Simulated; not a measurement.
# Cd3Te2O: one candidate of a structure search

Where does this trial cell of Cd3Te2O go when cell and atoms are let free?

Method: DFT PBE, scalar-relativistic, plane waves, PAW.

2 further runs of the same task are left out: 1 that didn't finish, 1 set aside as unsound or not needed.

**1. Starting point**

The structure is tetragonal, space group I4/mmm (No. 139). The conventional cell has a = 5.854 Å, b = 5.854 Å, c = 9.148 Å, α = 90.00°, β = 90.00°, γ = 90.00°. Cd (site symmetry -4m2) is surrounded by 2 Te at 2.29 Å. Around Cd (site symmetry 4/mmm) lie 4 Te at 2.93 Å. Around O (site symmetry 4/mmm) lie 4 Te at 2.93 Å.

As a file:

```
Cd Te O
1.0
    -2.92678    2.92678    4.57396
     2.92678   -2.92678    4.57396
     2.92678    2.92678   -4.57396
Cd Te O
3 2 1
Direct
  0.75000 0.25000 0.50000
  0.25000 0.75000 0.50000
  0.50000 0.50000 0.00000
  0.50000 0.00000 0.50000
  0.00000 0.50000 0.50000
  0.00000 0.00000 0.00000
```

Recipe of the guess: random cell by space group and Wyckoff sites (I4/mmm, No. 139). Its size is a rough estimate.

**2. A first look at the guess**

The input, input.yaml:

```yaml
crystal:
  lattice:
    - [-2.92678499, 2.92678499, 4.57395858]
    - [2.92678499, -2.92678499, 4.57395858]
    - [2.92678499, 2.92678499, -4.57395858]
  atoms:
    - { symbol: Cd, position: [0.75, 0.25, 0.5] }
    - { symbol: Cd, position: [0.25, 0.75, 0.5] }
    - { symbol: Cd, position: [0.5, 0.5, 0.0] }
    - { symbol: Te, position: [0.5, 0.0, 0.5] }
    - { symbol: Te, position: [0.0, 0.5, 0.5] }
    - { symbol: O, position: [0.0, 0.0, 0.0] }
basis:
  ecutwfc: 420
kpoints:
  mp_grid: { grid: [4, 4, 4] }
hamiltonian:
  xc: pbe
scf:
  occupations: { method: gaussian, width: 0.1 }
  lower_state_search: "off"
output:
  forces: true
  stress: true
  eigenvalues: true
```

The run is started by

```bash
$ dft run input.yaml --threads 1 --pin off --max-ram 2560MiB --backend cpu --events-out ev --progress --plain --runs-dir out
```

What it wrote, shortened:

```text
Warning: RAYON_NUM_THREADS=1 ignored (pool sized by the plan → 1); use --threads N
[...]
Pseudopotentials: kind: paw
Pseudopotential: Cd, paw, valence charge 20, recommended cutoff 420 eV (normal), Cd.paw
Pseudopotential: Te, paw, valence charge 16, recommended cutoff 420 eV (normal), Te.paw
Pseudopotential: O, paw, valence charge 6, recommended cutoff 420 eV (normal), O.paw
Functional definition: PBE
[...]
Crystal: 6 atoms, lattice volume = 156.723 Å³
Basis set: ecut = 420 eV, 3079 PW (Γ), exchange–correlation on 90×90×90 points (8 copies of the dense FFT grid, shifted against one another)
Bands: 59, of which v1, the nominal top of the filled ones, is band 49 counted from 1 (48 counted from 0)
Symmetry: 16 space group operations
[...]
SCF converged after 9 iterations
Free energy (F): -39280.838992 eV
[...]
E sigma→0 (E₀):  -39280.826447 eV
Entropy (-TS):   -0.025091 eV (-4.182 meV/atom)
Fermi energy:    9.970714 eV
[...]
--- Forces (eV/Å), atoms counted from 1 ---
  atom   1  Cd     0.00000000     0.00000000     0.00000000
  atom   2  Cd     0.00000000     0.00000000     0.00000000
  atom   3  Cd     0.00000000     0.00000000     0.00000000
  atom   4  Te     0.00000000     0.00000000     0.00000000
  atom   5  Te     0.00000000     0.00000000     0.00000000
  atom   6  O     -0.00000000     0.00000000     0.00000000
[...]
--- Stress (GPa, compression-positive) ---
        0.697273       0.000000       0.000000
        0.000000       0.697273       0.000000
        0.000000      -0.000000      58.520407
  P = ⅓ Tr σ = 19.9717 GPa (199.717 kbar)
--- Band table (eV; the first three rows and the last of 13) ---
[...]
```

Wall time 6.2 s (1 thread of Arm Neoverse V2, shared host); peak memory 0.45 GiB.

The probe gives pressure 20.0 GPa, largest force 0.00 eV/Å, gap on this mesh none (metal). A cheap, loose relaxation comes first.

(Continued in part 2 of 3.)
